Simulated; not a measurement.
# CuOsS2 (NaFeO2 type): one cell, many starting occupations (series 2), part 2 of 3

DFT+U has many self-consistent solutions. How far apart do the states of CuOsS2 (NaFeO2 type) lie when only the starting occupations change? Cell and atoms stay fixed. The cell was built by placing the elements on the sites of a structure type; the runs don't test whether it is the stable form.

DFT PBE+U (U_eff = 6 eV on Os d), plane waves, PAW, no spin–orbit coupling unless a run says so. The steps go on from the part before.

## Step 3: Random orbitals: single harmonics, second filling

input.yaml reads:

```yaml
crystal:
  lattice:
    - [1.78817243, 1.03240184, 6.49174829]
    - [-1.78817243, 1.03240184, 6.49174829]
    - [0.0, -2.06480367, 6.49174829]
  atoms:
    - { symbol: Cu, position: [0.5, 0.5, 0.5] }
    - { symbol: Os, position: [0.0, 0.0, 0.0], spin: 3.0 }
    - { symbol: S, position: [0.2667, 0.2667, 0.2667] }
    - { symbol: S, position: [0.7333, 0.7333, 0.7333] }
basis:
  ecutwfc: 420
  ecutrho_ratio: 4
kpoints:
  mp_grid: { grid: [6, 6, 6] }
hamiltonian:
  xc: pbe
  hubbard:
    sites:
      - { site: 1, l: d, u_eff: 6.0, starting_ns: [{ spin: up, occupation_matrix: s1up }, { spin: down, occupation_matrix: s1down }] }
    occupation_matrices:
      s1up:
        matrix:
          - [0.97, 0.0, 0.0, 0.0, 0.0]
          - [0.0, 0.97, 0.0, 0.0, 0.0]
          - [0.0, 0.0, 0.97, 0.0, 0.0]
          - [0.0, 0.0, 0.0, 0.97, 0.0]
          - [0.0, 0.0, 0.0, 0.0, 0.02]
      s1down:
        matrix:
          - [0.02, 0.0, 0.0, 0.0, 0.0]
          - [0.0, 0.97, 0.0, 0.0, 0.0]
          - [0.0, 0.0, 0.02, 0.0, 0.0]
          - [0.0, 0.0, 0.0, 0.02, 0.0]
          - [0.0, 0.0, 0.0, 0.0, 0.02]
    ns_hold: { iters: 5 }
scf:
  occupations: { method: gaussian, width: 0.05 }
  lower_state_search: "off"
  max_iter: 150
output:
  forces: true
  stress: true
  eigenvalues: true
  populations: true
  hubbard: { sites: [{ site: 1, l: d }] }
magnetization:
  spin_polarized: true
```

The typed matrices put 0.97 on the chosen orbitals and 0.02 on the others, and are held for 5 cycles.

The run is started by

```sh
$ dft run input.yaml --threads 2 --pin off --max-ram 3072MiB --backend cpu --events-out ev --progress --plain --runs-dir out
```

Standard output:

```text
Warning: crystal.symmetry: narrowed to the stabiliser of the occupation matrices — unitary ops 12 → 4; lowered by the specified shell (site 1, l: d); largest admitted image defect 4.4e-16, smallest excluded 7.1e-1 — at a splitting's scale: the group the occupation matrices' own texture admits
Warning: RAYON_NUM_THREADS=2 ignored (pool sized by the plan → 2); use --threads N
basis.fft_grid_basis auto: the FFT boxes are laid along the combinations [[1, 0, -1], [0, 1, -1], [0, 0, 1]] of the cell's own vectors, 3.576, 3.576 and 6.812 Å long. The dense box has 24×24×48 points. Along the cell's own vectors, as sized, it would have 48×48×48, 4.00 times as many. Of the 12 symmetry operations that the crystal satisfies within crystal.symmetry.tolerance (time reversal apart; of a slab, those that keep its plane) the dense box along the cell's own vectors carries 12, and the one as laid loses 8 of those. basis.fft_grid_basis: typed keeps the cell's own vectors: state it where this run's energies or levels are differenced outside the engine with another run's, or held beside a run that keeps those vectors.
Cu: projections on atomic orbitals take those of the free atom [Ne] 3s2 3p6 3d10 4s1, of charge +0.00 (hamiltonian.pseudopotentials.projection_atoms); the dataset's partial waves leave at most 2.0e-6 of an orbital's norm unspanned inside its sphere
Os: projections on atomic orbitals take those of the free atom [Kr 4d10 4f14] 5s2 5p6 5d6 6s2, of charge +0.00 (hamiltonian.pseudopotentials.projection_atoms); the dataset's partial waves leave at most 7.8e-5 of an orbital's norm unspanned inside its sphere
S: projections on atomic orbitals take those of the free atom [Ne] 3s2 3p4, of charge +0.00 (hamiltonian.pseudopotentials.projection_atoms); the dataset's partial waves leave at most 1.6e-7 of an orbital's norm unspanned inside its sphere
Engine: dft, x86_64-unknown-linux-gnu
Pseudopotentials: kind: paw
Pseudopotential: Cu, paw, valence charge 19, recommended cutoff 420 eV (normal), Cu.paw
Pseudopotential: Os, paw, valence charge 16, recommended cutoff 420 eV (normal), Os.paw
Pseudopotential: S, paw, valence charge 6, recommended cutoff 420 eV (normal), S.paw
Functional definition: PBE
  parameter kappa = 0.804
  parameter beta = 0.06672455060314922
  exchange = pbe_x(kappa = kappa, mu = beta*pi^2/3)
  correlation = pbe_c(beta = beta)
Crystal: 4 atoms, lattice volume = 71.907 Å³
Basis set: ecut = 420 eV, 1401 PW (Γ), FFT grids on a1−a3, a2−a3, a3, exchange–correlation on 48×48×96 points (8 copies of the dense FFT grid, shifted against one another)
Bands: 30, of which v1, the nominal top of the filled ones, is band 24 counted from 1 (23 counted from 0)
Symmetry: 4 space group operations
k-points: 68 of 216
Non-local potential: Cu, projectors of the file, l = 0: 3, l = 1: 2, l = 2: 3, l = 3: 1
Non-local potential: Os, projectors of the file, l = 0: 3, l = 1: 2, l = 2: 2, l = 3: 1
Non-local potential: S, projectors of the file, l = 0: 2, l = 1: 2, l = 2: 2
PAW form: soft (Blöchl's): semilocal exchange-correlation on the pseudo side does not see the compensation charge
PAW one-centre angular grid: Cu, 590 points (default); XC on 64 Gauss nodes
PAW one-centre angular grid: Os, 590 points (default); XC on 64 Gauss nodes
PAW one-centre angular grid: S, 110 points (default); XC on 64 Gauss nodes
Initial density: superposition of atomic densities (chi_scale 0.1, normalization cell, long waves kept (reshape's long-wave potential 0.25 eV rms))
Starting moments: Σ|m| = 3 μB on 1 of 4 sites
Initial wavefunctions: pseudopotential atomic-orbital guess
Functional: x = pbe(κ = 0.804, μ = 0.2195149727645171), c = pbe(β = 0.06672455060314922)
SCF iter   1: F=—  HF=-19804.851781 eV  |F-HF|=—  |Δ(HF+E_count)|=         —  Δρ=6.30e-2 (↑6.30e-2 ↓4.82e-2)  dr2=9.88e0  dr2_m=1.07e0  M=2.798 μB ∫|m|=2.865 μB  β_m=0.30  ethr=3.10e-3  ⟨swp⟩=5.5  Hψ=16053  notcnv=0
preconditioner: auto → Kerker (q_TF=auto, 2.542 Å⁻¹)  [metal: Δε(μ)=0.006 eV  Ē_g=8.897 eV  σ=0.050 eV  W_gap=0.06  n_scr=22 (ndim 8)  ℏωp=24.4 eV  f_vac=0.000  D(μ)=1.81/eV (n_scr^D=16)]
spin=Collinear: Kerker preconditioning applied to the charge; magnetization (m = ρ↑ − ρ↓) channel mixes plain (no charge-response kernel on spin).
SCF iter   2: F=—  HF=-19803.969228 eV  |F-HF|=—  |Δ(HF+E_count)|=   8.83e-1  Δρ=3.88e-2 (↑3.88e-2 ↓3.59e-2)  dr2=3.76e0  dr2_m=5.24e-1  M=2.826 μB ∫|m|=2.904 μB  β_m=0.30  ethr=3.10e-3  ⟨swp⟩=3.0  Hψ=7931  notcnv=0  defer=209
SCF iter   3: F=—  HF=-19803.520044 eV  |F-HF|=—  |Δ(HF+E_count)|=   4.49e-1  Δρ=2.53e-2 (↑1.64e-2 ↓2.53e-2)  dr2=2.55e-1  dr2_m=2.53e-1  M=2.684 μB ∫|m|=2.817 μB  β_m=0.30  ethr=3.10e-3  ⟨swp⟩=2.6  Hψ=7208  notcnv=0  defer=218
SCF iter   4: F=—  HF=-19803.563413 eV  |F-HF|=—  |Δ(HF+E_count)|=   4.34e-2  Δρ=1.79e-2 (↑1.23e-2 ↓1.79e-2)  dr2=1.33e-1  dr2_m=1.32e-1  M=2.690 μB ∫|m|=2.835 μB  β_m=0.30  ethr=5.43e-4  ⟨swp⟩=2.1  Hψ=5264  notcnv=0  defer=206
SCF iter   5: F=—  HF=-19803.577228 eV  |F-HF|=—  |Δ(HF+E_count)|=   1.38e-2  Δρ=1.19e-2 (↑1.19e-2 ↓9.62e-3)  dr2=1.84e-2  dr2_m=7.42e-2  M=2.698 μB ∫|m|=2.849 μB  β_m=0.30  ethr=2.83e-4  ⟨swp⟩=2.0  Hψ=6716  notcnv=0  defer=211
SCF iter   6: F=—  HF=-19803.594451 eV  |F-HF|=—  |Δ(HF+E_count)|=   1.72e-2  Δρ=8.47e-3 (↑8.47e-3 ↓7.38e-3)  dr2=9.15e-3  dr2_m=3.91e-2  M=2.689 μB ∫|m|=2.852 μB  β_m=0.30  ethr=3.92e-5  ⟨swp⟩=2.1  Hψ=6663  notcnv=0  defer=208
Mixer restart at iter 6: flushing history
spin-set hold released at iteration 6 (site moments contracting): the magnetisation degrees of freedom join the quasi-Newton model from the next iteration; the mixer history was flushed
SCF iter   7: F=—  HF=-19804.782400 eV  |F-HF|=—  |Δ(HF+E_count)|=         —  Δρ=1.06e-2 (↑9.99e-3 ↓1.06e-2)  dr2=2.50e-1  dr2_m=2.86e-2  M=2.599 μB ∫|m|=2.806 μB  β_m=0.30  ethr=1.95e-5  ⟨swp⟩=2.3  Hψ=6557  notcnv=0  defer=207
SCF iter   8: F=—  HF=-19805.668488 eV  |F-HF|=—  |Δ(HF+E_count)|=   8.86e-1  Δρ=1.25e-2 (↑1.08e-2 ↓1.25e-2)  dr2=3.68e-1  dr2_m=2.49e-2  M=2.527 μB ∫|m|=2.752 μB  β_m=0.46  ethr=1.95e-5  ⟨swp⟩=2.1  Hψ=8000  notcnv=0  defer=218
SCF iter   9: F=—  HF=-19807.219871 eV  |F-HF|=—  |Δ(HF+E_count)|=    1.55e0  Δρ=1.11e-2 (↑8.80e-3 ↓1.11e-2)  dr2=1.20e-1  dr2_m=3.02e-2  M=2.148 μB ∫|m|=2.473 μB  β_m=0.69  ethr=1.95e-5  ⟨swp⟩=3.3  Hψ=10531  notcnv=0  defer=220
[... 19 lines left out ...]
SCF iter  29: F=—  HF=-19808.295524 eV  |F-HF|=—  |Δ(HF+E_count)|=   2.74e-3  Δρ=2.19e-4 (↑3.01e-5 ↓2.19e-4)  dr2=1.52e-5  dr2_m=7.74e-6  M=1.000 μB ∫|m|=1.197 μB  β_m=0.48  ethr=8.09e-8  ⟨swp⟩=3.9  Hψ=11225  notcnv=0  defer=237
SCF iter  30: F=—  HF=-19808.296024 eV  |F-HF|=—  |Δ(HF+E_count)|=   5.00e-4  Δρ=6.44e-4 (↑6.54e-5 ↓6.44e-4)  dr2=1.20e-4  dr2_m=6.94e-5  M=1.000 μB ∫|m|=1.200 μB  β_m=0.98  ethr=3.23e-8  ⟨swp⟩=3.5  Hψ=10904  notcnv=0  defer=237  recentre
SCF iter  31: F=—  HF=-19808.296541 eV  |F-HF|=—  |Δ(HF+E_count)|=   5.17e-4  Δρ=3.75e-4 (↑3.16e-5 ↓3.75e-4)  dr2=4.14e-5  dr2_m=2.33e-5  M=1.000 μB ∫|m|=1.200 μB  β_m=0.99  ethr=3.23e-8  ⟨swp⟩=2.1  Hψ=7179  notcnv=0  defer=237
SCF iter  32: F=—  HF=-19808.296726 eV  |F-HF|=—  |Δ(HF+E_count)|=   1.85e-4  Δρ=2.74e-4 (↑3.51e-5 ↓2.74e-4)  dr2=2.14e-5  dr2_m=1.27e-5  M=1.000 μB ∫|m|=1.199 μB  β_m=0.99  ethr=3.23e-8  ⟨swp⟩=3.0  Hψ=8091  notcnv=0  defer=237
SCF iter  33: F=—  HF=-19808.296832 eV  |F-HF|=—  |Δ(HF+E_count)|=   1.06e-4  Δρ=9.29e-5 (↑7.89e-5 ↓9.29e-5)  dr2=9.41e-6  dr2_m=1.10e-6  M=1.000 μB ∫|m|=1.197 μB  β_m=0.86  ethr=3.23e-8  ⟨swp⟩=2.8  Hψ=7278  notcnv=0  defer=237
SCF iter  34: F=—  HF=-19808.296857 eV  |F-HF|=—  |Δ(HF+E_count)|=   2.50e-5  Δρ=1.90e-5 (↑1.26e-5 ↓1.90e-5)  dr2=1.70e-7  dr2_m=9.35e-8  M=1.000 μB ∫|m|=1.196 μB  β_m=0.93  ethr=2.00e-8  ⟨swp⟩=2.9  Hψ=7378  notcnv=0  defer=237
SCF iter  35: F=—  HF=-19808.296858 eV  |F-HF|=—  |Δ(HF+E_count)|=   1.37e-6  Δρ=1.95e-5 (↑5.14e-6 ↓1.95e-5)  dr2=1.37e-7  dr2_m=6.51e-8  M=1.000 μB ∫|m|=1.196 μB  β_m=0.97  ethr=2.13e-10  ⟨swp⟩=10.2  Hψ=21170  notcnv=0
iter 36 did not close the SCF: its close was put off for a magnetic moment that had not settled (scf_convergence_deferred on its scf_iter line)
SCF iter  36: F=-19808.296859 eV  HF=-19808.296859 eV  |F-HF|=2.32e-8  |Δ(HF+E_count)|=   6.24e-7  Δρ=5.01e-6 (↑2.44e-6 ↓5.01e-6)  dr2=1.52e-8  dr2_m=3.72e-9  M=1.000 μB ∫|m|=1.196 μB  β_m=0.98  ethr=2.13e-10  ⟨swp⟩=2.9  Hψ=15656  notcnv=0
SCF iter  37: F=-19808.296859 eV  HF=-19808.296859 eV  |F-HF|=4.87e-9  |Δ(HF+E_count)|=   5.76e-8  Δρ=1.89e-6 (↑6.00e-7 ↓1.89e-6)  dr2=1.44e-9  dr2_m=6.83e-10  M=1.000 μB ∫|m|=1.196 μB  ethr=3.23e-11  ⟨swp⟩=1.9  Hψ=13296  notcnv=0
WARN: hamiltonian.hubbard: on 2 of 2 specified blocks the occupation matrix of this SCF's result fails the test of the specified filling. At site 1 ↑ (sites count from 0 in the list of atoms of the cell that this SCF solves) the least filled combination of the orbitals specified full has occupation 0.493, and the fullest combination of the orbitals specified empty has occupation 0.802; the filling counts as kept where the first is at least 0.75 and exceeds the second by more than 0.25. The same holds at site 1 ↓. The state of this SCF's result may not hold the specified filling, though these bounds can also misjudge a state that does. This warning does not say which state is lower in energy, or whether the specified filling is a self-consistent state at all; see hamiltonian.hubbard.sites[].starting_ns, Limitations, and scf.initial_density.shell_occupations in the input reference
SCF 1 converged in 37 iterations: F = -19808.296859 eV  dr2 = 1.44e-9
SCF converged after 37 iterations
Magnetization: 1.0000 μB (24.0000 up, 23.0000 down)
Absolute magnetization: 1.1990 μB (∫|ρ↑−ρ↓|, with the PAW one-centre terms)
Spin contamination: 0.0156 ħ² per cell (⟨S²⟩ above its minimum at these occupations)
Per-site moments (μB) at R_I (Å): [(0.001910411964581513, 1.1710056810789637), (0.8022976282377419, 1.0059792312466624), (-0.029143216040571636, 1.0059792312466624), (-0.029143216040571605, 1.0059792312466624)]
Free energy (F): -19808.296859 eV
Harris-Foulkes:  -19808.296859 eV  (|F-HF|=4.87e-9)
Internal energy: -19808.296859 eV  (E = F + TS)
E sigma→0 (E₀):  -19808.296859 eV
Fermi energy:    10.881925 eV
--- Per-component energies (eV) ---
  E_band       = -696.724209
  E_kinetic    = 1079.195849
  E_local      = -6986.194825  (includes V_loc(G=0)·N_el)
  E_nonlocal   = 465.721752
  E_hartree    = 3016.603113
  E_xc         = -545.794948
  E_vxc        = -568.106871  (∫ρ·V_xc dr)
  E_hubbard    = 3.588520  (on-site DFT+U / exact-exchange correction)
  E_vhub       = -13.171660  (the Hubbard potential's part of the band-sum identity)
  E_paw        = -11894.900831  (= ΣΔE_a)
  E_vpaw       = -707.374209  (= ΣTr[D̂ρ^β])
  E_aug_tail   = 0.000221  (compensation charges beyond the density's cutoff)
  E_ewald      = -4946.515711
  E_smearing   = -0.000000  (= −TS)
  E_closure    = -0.000000  (closes the sum)
  Σ components = -19808.296859   (vs F -19808.296859, Δ=0.00e0)
--- Specified on-site occupations, and those of the state reported ---
  electrons in the specified blocks: 4.9500 specified, 6.7829 found
  site 1 (l=d) ↓: largest change of an orbital's occupation 0.9478; electrons 1.0500 specified, 2.8658 found; spectral distance 1.1072
  site 1 (l=d) ↑: largest change of an orbital's occupation 0.8291; electrons 3.9000 specified, 3.9171 found; spectral distance 0.6719
--- Forces (eV/Å), atoms counted from 1 ---
  atom   1  Cu     0.00000000     0.00000000     0.00000000
  atom   2  Os     0.00000000     0.00000000     0.00000000
  atom   3  S      0.00000000    -0.00000133    -0.75908648
  atom   4  S      0.00000000     0.00000133     0.75908648
  max |Σ_I F_I| component: 1.11e-16 eV/Å
--- Stress (GPa, compression-positive) ---
       -1.320939       0.000000       0.000000
        0.000000      -1.321206       0.000036
        0.000000       0.000036      -5.970054
  P = ⅓ Tr σ = -2.8707 GPa (-28.707 kbar)
--- Band table (eV; the first three rows and the last of 136) ---
  k-point 0 ↑: bands = ["-100.2351", "-74.7945", "-57.6899", "-57.6514", "-57.6514", "-34.8665", "-34.0748", "-34.0748", "-3.7878", "-1.9649", "3.1229", "5.3264", "5.3265", "7.1548", "7.1548", "7.2446", "8.9403", "9.3578", "9.3578", "9.3839", "9.5001", "9.5001", "9.6603", "9.6603", "12.1766", "14.1419", "14.1419", "15.3564", "18.1036", "18.1036"]
  k-point 1 ↑: bands = ["-100.2351", "-74.7942", "-57.6899", "-57.6516", "-57.6515", "-34.8649", "-34.0866", "-34.0777", "-3.4595", "-1.9753", "3.5111", "4.9180", "5.6923", "6.5921", "6.7669", "7.2106", "8.5535", "9.1062", "9.2351", "9.3765", "9.4776", "9.4927", "10.0524", "10.0956", "12.2685", "13.7135", "13.7344", "16.3421", "17.7758", "19.0920"]
  k-point 2 ↑: bands = ["-100.2350", "-74.7939", "-57.6899", "-57.6521", "-57.6516", "-34.8618", "-34.1097", "-34.0834", "-2.6920", "-1.9794", "3.9235", "4.5840", "5.6341", "6.1212", "6.7810", "7.0744", "8.1023", "8.8746", "8.9003", "9.3001", "9.6199", "9.6307", "10.0084", "10.0741", "11.9914", "13.4279", "15.1133", "15.6287", "16.2251", "17.3422"]
  k-point 67 ↓: bands = ["-100.2424", "-74.3197", "-57.7045", "-57.6544", "-57.6544", "-33.9150", "-33.6289", "-33.6289", "-3.6497", "-2.2018", "5.7204", "5.8372", "5.8374", "6.6740", "7.5364", "7.5365", "8.8087", "8.8087", "9.3427", "9.4678", "9.4678", "10.2803", "10.2803", "13.0890", "14.0737", "14.2394", "14.2394", "16.0081", "16.1884", "19.1054"]
Occupation matrices written to <dir>
--- Löwdin populations: 4 sites ---
  site symbol       q [e]    m [muB]
     0     Cu     18.4785     0.0097
     1     Os     15.4254     1.0770
     2      S      6.4299    -0.0482
     3      S      6.4299    -0.0482
  spilling = 0.005029 (of n_electrons = 47.000000)
--- Occupation matrices: 1 shell (run DFT+U table (all-electron-ortho-atomic); ε = 5.79e-3) ---
  Os1 d_5D: site group D3d (-3m)
  Os1 d_5D up     Tr n = 3.9171  λ = 0.493 0.493 0.974 0.974 0.983  [2× xz 0.32 (Eg 1.00) Eg(1.00) | 2× xy 0.32 (T2g 1.00) Eg(1.00) | z2 1.00 (T2g 1.00) A1g(1.00)]
  Os1 d_5D dn     Tr n = 2.8658  λ = 0.086 0.422 0.422 0.968 0.968  [z2 1.00 (T2g 1.00) A1g(1.00) | 2× yz 0.30 (Eg 1.00) Eg(1.00) | 2× x2-y2 0.30 (T2g 1.00) Eg(1.00)]
  specified occupation → Os1 d_5D up: matrix, ‖Δ‖_F = 1.0194, Tr Δ = -0.0171, displaced = 0.8376, d_λ = 0.6719; orbital distance = 1.0691
  specified occupation → Os1 d_5D dn: matrix, ‖Δ‖_F = 1.3606, Tr Δ = -1.8158, displaced = 1.3025, d_λ = 1.1072; orbital distance = 1.0502
  Tr n, λ and their labels are of the run-group-symmetrised matrices; stabiliser: 12 of 24 elements of G0×{1,Θ} (closed), max defect 6.6e-5 at τ = 1.2e-3
```

Wall time 16 s (2 threads of Intel Xeon Platinum 8488C (Sapphire Rapids), shared host); peak memory 0.65 GiB.

It ends with a gap on the mesh of 1.04 eV, pressure -2.9 GPa, moments in spheres Os 0.80 μB, largest force component 0.76 eV/Å, 4 symmetry operations imposed. The program reports that the typed filling wasn't kept.

How the shells are filled (orbitals counted by the eigenvalues of the occupation matrices):

```tsv
shell	channel	electrons	over 0.8	0.2 to 0.8	under 0.2
Os 5d (atom 2)	up	3.92	3	2	0
Os 5d (atom 2)	down	2.87	2	2	1
```

## Step 4: Random orbitals: fully mixed, one electron fewer

Changes to input.yaml since step 3:

```diff
@@ -7,3 +7,3 @@
     - { symbol: Cu, position: [0.5, 0.5, 0.5] }
-    - { symbol: Os, position: [0.0, 0.0, 0.0], spin: 3.0 }
+    - { symbol: Os, position: [0.0, 0.0, 0.0], spin: 4.0 }
     - { symbol: S, position: [0.2667, 0.2667, 0.2667] }
@@ -23,7 +23,7 @@
         matrix:
-          - [0.97, 0.0, 0.0, 0.0, 0.0]
-          - [0.0, 0.97, 0.0, 0.0, 0.0]
-          - [0.0, 0.0, 0.97, 0.0, 0.0]
-          - [0.0, 0.0, 0.0, 0.97, 0.0]
-          - [0.0, 0.0, 0.0, 0.0, 0.02]
+          - [0.89018, 0.16238, 0.05504, 0.17064, 0.10459]
+          - [0.16238, 0.63964, -0.11199, -0.34716, -0.21278]
+          - [0.05504, -0.11199, 0.93204, -0.11768, -0.07213]
+          - [0.17064, -0.34716, -0.11768, 0.60518, -0.2236]
+          - [0.10459, -0.21278, -0.07213, -0.2236, 0.83296]
       s1down:
@@ -31,3 +31,3 @@
           - [0.02, 0.0, 0.0, 0.0, 0.0]
-          - [0.0, 0.97, 0.0, 0.0, 0.0]
+          - [0.0, 0.02, 0.0, 0.0, 0.0]
           - [0.0, 0.0, 0.02, 0.0, 0.0]
@@ -35,3 +35,3 @@
           - [0.0, 0.0, 0.0, 0.0, 0.02]
-    ns_hold: { iters: 5 }
+    ns_hold: { iters: 12 }
 scf:
```

The typed matrices are held for 12 cycles.

The run is started by

```sh
$ dft run input.yaml --threads 2 --pin off --max-ram 3072MiB --backend cpu --events-out ev --progress --plain --runs-dir out
```

Standard output, shortened:

```text
Warning: crystal.symmetry: narrowed to the stabiliser of the occupation matrices — unitary ops 12 → 2; lowered by the specified shell (site 1, l: d); largest admitted image defect 4.4e-16, smallest excluded 3.6e-1 — at a splitting's scale: the group the occupation matrices' own texture admits
Warning: RAYON_NUM_THREADS=2 ignored (pool sized by the plan → 2); use --threads N
[...]
Cu: projections on atomic orbitals take those of the free atom [Ne] 3s2 3p6 3d10 4s1, of charge +0.00 (hamiltonian.pseudopotentials.projection_atoms); the dataset's partial waves leave at most 2.0e-6 of an orbital's norm unspanned inside its sphere
[...]
WARN: hamiltonian.hubbard: on 2 of 2 specified blocks the occupation matrix of this SCF's result fails the test of the specified filling. At site 1 ↑ (sites count from 0 in the list of atoms of the cell that this SCF solves) the least filled combination of the orbitals specified full has [...]
--- Occupation matrices: 1 shell (run DFT+U table (all-electron-ortho-atomic); ε = 4.06e-3) ---
  Os1 d_5D: site group D3d (-3m)
  Os1 d_5D up     Tr n = 3.9171  λ = 0.493 0.493 0.974 0.974 0.983  [2× yz 0.32 (Eg 1.00) Eg(1.00) | 2× x2-y2 0.32 (T2g 1.00) Eg(1.00) | z2 1.00 (T2g 1.00) A1g(1.00)]
  Os1 d_5D dn     Tr n = 2.8658  λ = 0.086 0.422 0.422 0.968 0.968  [z2 1.00 (T2g 1.00) A1g(1.00) | 2× xz 0.30 (Eg 1.00) Eg(1.00) | 2× xy 0.30 (T2g 1.00) Eg(1.00)]
  specified occupation → Os1 d_5D up: matrix, ‖Δ‖_F = 1.1275, Tr Δ = -0.0171, displaced = 0.9283, d_λ = 0.6719; orbital distance = 1.1813
  specified occupation → Os1 d_5D dn: matrix, ‖Δ‖_F = 1.4575, Tr Δ = -2.7658, displaced = 1.3829, d_λ = 1.4575; orbital distance = 0.0000
  Tr n, λ and their labels are of the run-group-symmetrised matrices; stabiliser: 12 of 24 elements of G0×{1,Θ} (closed), max defect 9.3e-5 at τ = 8.6e-4
```

Run time: 1.9 min. Hardware: 2 threads of Intel Xeon Platinum 8488C (Sapphire Rapids), shared host; peak memory 1.4 GiB.

It ends with a gap on the mesh of 1.04 eV, pressure -2.9 GPa, moments in spheres Os 0.80 μB, largest force component 0.76 eV/Å, 2 symmetry operations imposed. The program reports that the typed filling wasn't kept.

The shells' filling, with natural orbitals sorted by occupation:

```tsv
shell	channel	electrons	over 0.8	0.2 to 0.8	under 0.2
Os 5d (atom 2)	up	3.92	3	2	0
Os 5d (atom 2)	down	2.87	2	2	1
```

(Continued in part 3 of 3.)
